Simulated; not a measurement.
# Ga3Cu: what a guessed cell relaxes into, part 3 of 3

The task: take a trial cell of Ga3Cu to zero force and stress.

DFT PBE, scalar-relativistic, plane waves, PAW. Earlier steps stand in the parts before.

## (4) Relaxation on the finer mesh

The end of the coarse run is made exact in the group found at a tolerance of 0.06 Å and reduced to its primitive cell.

input.yaml reads:

```yaml
crystal:
  lattice:
    - [-2.0231918284, 2.0231918284, 3.9915559902]
    - [2.0231918284, -2.0231918284, 3.9915559902]
    - [2.0231918284, 2.0231918284, -3.9915559902]
  atoms:
    - { symbol: Ga, position: [0.75, 0.25, 0.5] }
    - { symbol: Ga, position: [0.25, 0.75, 0.5] }
    - { symbol: Ga, position: [0.0, 0.0, 0.0] }
    - { symbol: Cu, position: [0.5, 0.5, 0.0] }
basis:
  ecutwfc: 420
kpoints:
  mp_grid: { grid: [16, 16, 16] }
hamiltonian:
  xc: pbe
scf:
  occupations: { method: gaussian, width: 0.1 }
output:
  forces: true
  stress: true
  eigenvalues: true
relax:
  adjacent_minimum: "off"
  f_tol: 0.01
  max_steps: 80
  cell: { stress_tol: 0.05 }
```

Command:

```console
$ dft run input.yaml --threads 1 --pin off --max-ram 2560MiB --backend cpu --events-out ev --progress --plain --runs-dir out
```

The program printed (excerpt; [...] marks lines left out):

```text
Warning: RAYON_NUM_THREADS=1 ignored (pool sized by the plan → 1); use --threads N
[...]
Pseudopotentials: kind: paw
Pseudopotential: Ga, paw, valence charge 13, recommended cutoff 420 eV (normal), Ga.paw
Pseudopotential: Cu, paw, valence charge 19, recommended cutoff 420 eV (normal), Cu.paw
Functional definition: PBE
[...]
Crystal: 4 atoms, lattice volume = 65.355 Å³
[...]
  cell:  # Å, volume = 65.0582 Å³
    - [-2.011233685801413, 2.011233685801413, 4.020839771279651]
    - [2.011233685801413, -2.011233685801413, 4.020839771279651]
    - [2.011233685801413, 2.011233685801413, -4.020839771279651]
  atoms:
    - { symbol: Ga, position: [0.75, 0.25, 0.5] }
    - { symbol: Ga, position: [0.25, 0.75, 0.5] }
    - { symbol: Ga, position: [1.4179832259454042e-36, -1.606896028936768e-35, -1.4698096306292308e-35] }
    - { symbol: Cu, position: [0.5, 0.5, -7.391021048146856e-35] }
```

It took 82 s on 1 thread of Intel Xeon 6975P-C (Granite Rapids), shared host; peak memory 0.86 GiB.

The steps of the relaxation:

```
step  energy from step 1 (eV/cell)  largest force component (eV/Å)  pressure (GPa)  volume (Å³)
   1                        0.0000                          0.0000           -0.28        65.35
   2                       -0.0015                          0.0000           -0.02        65.06
   3                       -0.0017                          0.0000           -0.03        65.06
   4                       -0.0015                          0.0000           -0.03        65.06
```

Step 1 is the start. Step 4 repeats the geometry before it on a plane-wave basis chosen anew for that cell, so its energy need not be comparable with the rows above.

Lengths and angles in the start's conventional setting:

|  | before | after | change |
| --- | --- | --- | --- |
| a (Å) | 4.046 | 4.022 | -0.6 % |
| b (Å) | 4.046 | 4.022 | -0.6 % |
| c (Å) | 7.983 | 8.042 | +0.7 % |
| volume (Å³/atom) | 16.34 | 16.26 | -0.5 % |
| shortest distance (Å) | 2.842 | 2.844 | +0.1 % |
| space group (0.01 Å) | I4/mmm | I4/mmm | same |

Forces and stress were held to the start's 16 operations: a distortion of lower symmetry was not tested.

## (5) Variant: mp_grid.grid [5, 5, 5], hubbard.sites [{species: Cu, l: d, u_eff: 8.0}], hubbard.double_counting fll, pseudopotentials.kind nc, ecutwfc left out

input.yaml reads:

```yaml
crystal:
  lattice:
    - [-2.0112336858, 2.0112336858, 4.0208397713]
    - [2.0112336858, -2.0112336858, 4.0208397713]
    - [2.0112336858, 2.0112336858, -4.0208397713]
  atoms:
    - { symbol: Ga, position: [0.75, 0.25, 0.5] }
    - { symbol: Ga, position: [0.25, 0.75, 0.5] }
    - { symbol: Ga, position: [0.0, 0.0, 0.0] }
    - { symbol: Cu, position: [0.5, 0.5, 0.0] }
kpoints:
  mp_grid: { grid: [5, 5, 5] }
hamiltonian:
  xc: pbe
  hubbard: { sites: [{ species: Cu, l: d, u_eff: 8.0 }], double_counting: fll }
  pseudopotentials: { kind: nc }
scf:
  occupations: { method: gaussian, width: 0.1 }
output:
  forces: true
  eigenvalues: true
  stress: true
```

Command:

```console
$ dft run input.yaml --threads 1 --pin off --max-ram 2560MiB --backend cpu --events-out ev --progress --plain --runs-dir out
```

The program printed (excerpt; [...] marks lines left out):

```text
Warning: RAYON_NUM_THREADS=1 ignored (pool sized by the plan → 1); use --threads N
[...]
Pseudopotentials: kind: nc
Pseudopotential: Ga, nc, valence charge 13, recommended cutoff 1088.45545 eV (normal), Ga.nc.paw
Pseudopotential: Cu, nc, valence charge 19, recommended cutoff 1251.723767 eV (normal), Cu.nc.paw
Functional definition: PBE
[...]
Crystal: 4 atoms, lattice volume = 65.058 Å³
[...]
  atom   1  Ga    -0.00000000     0.00000000    -0.00000000
  atom   2  Ga     0.00000000     0.00000000     0.00000000
  atom   3  Ga     0.00000000    -0.00000000    -0.00000000
  atom   4  Cu     0.00000000     0.00000000     0.00000000
[...]
--- Stress (GPa, compression-positive) ---
        1.900917       0.000000       0.000000
        0.000000       1.900917       0.000000
        0.000000       0.000000       2.502738
  P = ⅓ Tr σ = 2.1015 GPa (21.015 kbar)
--- Band table (eV; the first three rows and the last of 18) ---
[...]
Occupation matrices written to <dir>
```

It took 5.2 s on 1 thread of Intel Xeon 6975P-C (Granite Rapids), shared host; peak memory 0.66 GiB.

| run | ending | energy change | pressure (GPa) | gap (eV) | force (eV/Å) | cycles | time |
| --- | --- | --- | --- | --- | --- | --- | --- |
| step 4 | converged | - | 0.0 | 0.00 | 0.00 | - | 82 s |
| variant | converged | not comparable | 2.1 | 0.00 | 0.00 | 8 | 5.2 s |

A change of potentials puts the total energy on another scale; the pressure goes from 0.0 to 2.1 GPa. The k-point mesh, Hubbard U and cutoff changed too.

## (6) What came out

The summary covers parts 1 to 3. Changes of volume or cell count from the first structure of part 1.

```
                              quantity                                                                      value
symmetry at the end (tolerance 0.05 Å)                                               space group I4/mmm (No. 139)
                     conventional cell  a = 4.022 Å, b = 4.022 Å, c = 8.042 Å, α = 90.00°, β = 90.00°, γ = 90.00°
                                volume                                                              16.26 Å³/atom
              energy over the elements                                                              +0.06 eV/atom
                       gap on the mesh                                                               none (metal)
```

In words: The space group I4/mmm (No. 139) is kept, and the volume per atom shrinks by 18.5 % from the first guess. The formation energy is positive, so the separate elements lie lower. No finished test with a distortion of lower symmetry is shown, so the end may be a saddle point.
